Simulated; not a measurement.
# CH6AlNO, SMILES [CH3][Al]([NH2])[OH]: a rigid scan of one bond length

With the DFT code, driven from Python.

Typed at the interpreter:
```pycon
>>> import dft as az
>>> import numpy as np
>>> GEOMETRY = '''
... C    -1.13790    0.97960   -0.05040
... Al    0.47210   -0.07230   -0.12030
... N     0.44370   -1.84190    0.57550
... O     2.07990    0.63630   -0.85810
... H    -1.48200    1.29050   -1.11300
... H    -1.00150    1.96240    0.52470
... H    -1.97150    0.43990    0.41830
... H    -0.43380   -1.99070    0.98710
... H     1.15680   -1.83310    1.42720
... H     1.95710    0.37800   -1.78800
... '''
>>> geometry = az.Crystal.molecule()
>>> for line in GEOMETRY.strip().splitlines():
...     symbol, *xyz = line.split()
...     geometry = geometry.atom(symbol, [float(v) for v in xyz])
...
>>> symbols = [site.symbol for site in geometry.cartesian_sites]
>>> start = np.array([site.position_ang for site in geometry.cartesian_sites])
>>> axis = (start[2] - start[1]) / np.linalg.norm(start[2] - start[1])
>>> moving = [2, 7, 8]
>>> lengths, energies = [1.673, 1.75, 1.826, 1.902, 1.978, 2.054, 2.13, 2.244], []
>>> for length in lengths:
...     xyz = start.copy()
...     xyz[moving] += (length - np.linalg.norm(start[2] - start[1])) * axis
...     point = az.Crystal.molecule()
...     for symbol, place in zip(symbols, xyz):
...         point = point.atom(symbol, place.tolist())
...     job = (
...         point.calculation()
...         .basis(gaussian='def2-SVP')
...         .functional('HF')
...     )
...     r = job.run().report
...     energies.append(r['free_energy_ev'])
...     print(f'r = {length:6.3f} A  E = {energies[-1]:.5f} eV  <S^2> = {abs(r["mean_field"]["state"]["spin_squared"]):.3f}')
...
r =  1.673 A  E = -11222.74218 eV  <S^2> = 0.000
r =  1.750 A  E = -11222.95759 eV  <S^2> = 0.000
r =  1.826 A  E = -11222.99283 eV  <S^2> = 0.000
r =  1.902 A  E = -11222.90392 eV  <S^2> = 0.000
r =  1.978 A  E = -11222.72847 eV  <S^2> = 0.000
r =  2.054 A  E = -11222.49382 eV  <S^2> = 0.000
r =  2.130 A  E = -11222.21997 eV  <S^2> = 0.000
r =  2.244 A  E = -11221.76736 eV  <S^2> = 0.000
>>> # quartic fit about the minimum
>>> fit = np.polynomial.Polynomial.fit(lengths, np.array(energies) - min(energies), 4).convert()
>>> roots = [r.real for r in fit.deriv().roots() if abs(r.imag) < 1e-9 and fit.deriv(2)(r.real) > 0]
>>> r_e = min(roots, key=lambda r: abs(r - lengths[int(np.argmin(energies))]))
>>> print(f'minimum of the fit at {r_e:.4f} A, force constant {fit.deriv(2)(r_e):.2f} eV/A^2')
minimum of the fit at 1.8068 A, force constant 23.60 eV/A^2
```

What to keep in mind:
- Total energies depend on the basis set; only differences at equal settings carry meaning.
- The rest of the molecule is held rigid at a force-field or estimated start geometry, and the basis set is modest; single-reference methods fail as a bond breaks.
- Hartree-Fock leaves correlation out, so bond, atomisation and ionisation energies come out well too low.
- The orbitals are restricted, so S² is zero by construction.
- The whole script took 7.9 s on 1 thread of Arm Neoverse N1 (shared host), peak memory 0.21 GiB.
